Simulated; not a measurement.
# Ga8CuN8: the cost of one run

Program: an electronic-structure code. Level of theory: DFT PBE+D3(BJ), scalar-relativistic, plane waves, PAW. These are calculated values, not measurements.

2 further runs of the same task are left out: 2 set aside as unsound or not needed. Runs told in other sessions of the task aren't counted.

**1. The structure to begin with**

It takes space group F-43m (No. 216, cubic). Conventional cell: a = 4.518 Å, b = 4.518 Å, c = 4.518 Å, α = 90.00°, β = 90.00°, γ = 90.00°. Ga (site symmetry -43m) is surrounded by 4 N at 1.96 Å. N (site symmetry -43m) is surrounded by 4 Ga at 1.96 Å.

Coordinates:

```
CELL_PARAMETERS angstrom
0.00000 2.25901 2.25901
2.25901 0.00000 2.25901
2.25901 2.25901 0.00000
ATOMIC_POSITIONS crystal
Ga 0.00000 0.00000 0.00000
N 0.75000 0.75000 0.75000
```

It goes back to an entry of the Materials Project.

This cell was relaxed beforehand with the same method: volume 11.53 Å³/atom, gap on the mesh 1.67 eV.

**2. Plan of the scan**

Atoms count from 1 in the order of the input.

Cu is moved over the surface cell at a fixed height above a rigid substrate; the origin of the map has the adsorbate above N9; the height is held at 2.80 Å.

The axes are (1) position of Cu17 along the first surface vector, from above N9: 6 values from 0.000 to 0.833, periodic; (2) position of Cu17 along the second surface vector, from above N9: 6 values from 0.000 to 0.833, periodic.

Nothing else is relaxed. Points are written as (first, second).

The two vectors of the plane (Å): (3.195, 0.000, 0.000); (-1.597, 2.767, 0.000).

**3. Point (0/6, 0/6) of the map's two axes**

The cell repeats along c, and a dipole correction in the vacuum removes the field between the copies.

Contents of input.yaml:

```yaml
crystal:
  lattice:
    - [6.3894493824, 0.0, 0.0]
    - [-3.1947246912, 5.5334254814, 0.0]
    - [0.0, 0.0, 20.8382304314]
  atoms:
    - { symbol: "N", position: [0.0, 0.0, 0.191954879] }
    - { symbol: "N", position: [0.0, 0.5, 0.191954879] }
    - { symbol: "N", position: [0.5, 0.0, 0.191954879] }
    - { symbol: "N", position: [0.5, 0.5, 0.191954879] }
    - { symbol: Ga, position: [0.1666666667, 0.3333333333, 0.2232493043] }
    - { symbol: Ga, position: [0.1666666667, 0.8333333333, 0.2232493043] }
    - { symbol: Ga, position: [0.6666666667, 0.3333333333, 0.2232493043] }
    - { symbol: Ga, position: [0.6666666667, 0.8333333333, 0.2232493043] }
    - { symbol: "N", position: [0.1666666667, 0.3333333333, 0.3569511555] }
    - { symbol: "N", position: [0.1666666667, 0.8333333333, 0.3569511555] }
    - { symbol: "N", position: [0.6666666667, 0.3333333333, 0.3569511555] }
    - { symbol: "N", position: [0.6666666667, 0.8333333333, 0.3569511555] }
    - { symbol: Ga, position: [0.3333333333, 0.1666666667, 0.3535997815] }
    - { symbol: Ga, position: [0.3333333333, 0.6666666667, 0.3535997815] }
    - { symbol: Ga, position: [0.8333333333, 0.1666666667, 0.3535997815] }
    - { symbol: Ga, position: [0.8333333333, 0.6666666667, 0.3535997815] }
    - { symbol: Cu, position: [0.1666666667, 0.3333333333, 0.4913195708], spin: 1.0 }
basis:
  ecutwfc: 420
kpoints:
  mp_grid: { grid: [6, 6, 1] }
hamiltonian:
  xc: pbe
  pseudopotentials: { kind: paw, paw: { folder: soft_1 } }
  dispersion: d3bj
scf:
  occupations: { method: gaussian, width: 0.05 }
output:
  forces: true
  eigenvalues: true
  populations: true
magnetization:
  spin_polarized: true
efield:
  axis: 3
  dipole_correction: true
  ramp_width: 0.04
```

The run is started by

```console
dft run input.yaml --threads 4 --pin off --max-ram 12288MiB --backend cpu --events-out ev --progress --plain --runs-dir out
```

**Question.** How long does this run take on 4 threads of Arm Neoverse V1, shared host, and how much memory does it need?

About 61 s, with a peak of 2.1 GiB.
